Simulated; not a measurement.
# TlPO3: one candidate structure

Where does TlPO3 go from the start given, cubic perovskite type (Pm-3m, No. 221)?

Computed with an electronic-structure code (DFT PBE, scalar-relativistic, plane waves, PAW, unless a step's input says otherwise).

## 1. Starting point

It takes space group Pm-3m (No. 221, cubic). Conventional cell: a = 4.028 Å, b = 4.028 Å, c = 4.028 Å, α = 90.00°, β = 90.00°, γ = 90.00°. Tl (site symmetry m-3m) is surrounded by 12 O at 2.85 Å. P (site symmetry m-3m) has 6 O at 2.01 Å in its first shell of neighbours. O (site symmetry 4/mmm) is surrounded by 2 P at 2.01 Å and 4 Tl at 2.85 Å and 8 O at 2.85 Å.

As a file:

```
CELL_PARAMETERS angstrom
4.02832 0.00000 0.00000
0.00000 4.02832 0.00000
0.00000 0.00000 4.02832
ATOMIC_POSITIONS crystal
Tl 0.00000 0.00000 0.00000
P 0.50000 0.50000 0.50000
O 0.00000 0.50000 0.50000
O 0.50000 0.00000 0.50000
O 0.50000 0.50000 0.00000
```

## 2. A first look at the start

input.yaml

```yaml
crystal:
  lattice:
    - [4.0283198524, 0.0, 0.0]
    - [0.0, 4.0283198524, 0.0]
    - [0.0, 0.0, 4.0283198524]
  atoms:
    - { symbol: Tl, position: [0.0, 0.0, 0.0] }
    - { symbol: P, position: [0.5, 0.5, 0.5] }
    - { symbol: O, position: [0.0, 0.5, 0.5] }
    - { symbol: O, position: [0.5, 0.0, 0.5] }
    - { symbol: O, position: [0.5, 0.5, 0.0] }
basis:
  ecutwfc: 420
kpoints:
  mp_grid: { grid: [4, 4, 4] }
hamiltonian:
  xc: pbe
scf:
  occupations: { method: gaussian, width: 0.1 }
  lower_state_search: "off"
output:
  forces: true
  stress: true
  eigenvalues: true
```

Run with:

```sh
> dft run input.yaml --threads 1 --pin off --max-ram 2560MiB --backend cpu --events-out ev --progress --plain --runs-dir out
```

The log of the run (excerpt; [...] marks lines left out):

```text
Warning: RAYON_NUM_THREADS=1 ignored (pool sized by the plan → 1); use --threads N
[...]
Pseudopotentials: kind: paw
Pseudopotential: Tl, paw, valence charge 13, recommended cutoff 420 eV (normal), Tl.paw
Pseudopotential: P, paw, valence charge 5, recommended cutoff 420 eV (normal), P.paw
Pseudopotential: O, paw, valence charge 6, recommended cutoff 420 eV (normal), O.paw
Functional definition: PBE
[...]
Crystal: 5 atoms, lattice volume = 65.369 Å³
Basis set: ecut = 420 eV, 1309 PW (Γ), exchange–correlation on 54×54×54 points (8 copies of the dense FFT grid, shifted against one another)
Bands: 23, of which v1, the nominal top of the filled ones, is band 18 counted from 1 (17 counted from 0)
Symmetry: 48 space group operations
[...]
SCF converged after 6 iterations
Free energy (F): -13897.625255 eV
[...]
E sigma→0 (E₀):  -13897.612898 eV
Entropy (-TS):   -0.024714 eV (-4.943 meV/atom)
Fermi energy:    8.208557 eV
[...]
--- Forces (eV/Å), atoms counted from 1 ---
  atom   1  Tl     0.00000000     0.00000000     0.00000000
  atom   2  P      0.00000000    -0.00000000     0.00000000
  atom   3  O      0.00000000     0.00000000     0.00000000
  atom   4  O      0.00000000    -0.00000000    -0.00000000
  atom   5  O      0.00000000    -0.00000000    -0.00000000
[...]
--- Stress (GPa, compression-positive) ---
      -18.417481       0.000000      -0.000000
        0.000000     -18.417481       0.000000
        0.000000       0.000000     -18.417481
  P = ⅓ Tr σ = -18.4175 GPa (-184.175 kbar)
--- Band table (eV; the first three rows and the last of 10) ---
[... band rows left out ...]
[...]
```

It took 1 s on 1 thread of Arm Neoverse V2, shared host; peak memory 0.29 GiB.

The probe gives pressure -18.4 GPa, largest force 0.00 eV/Å, gap on this mesh none (metal). Stress or forces are large, so a loose relaxation on a coarse mesh comes first.

(Part 1 of 4 ends here.)
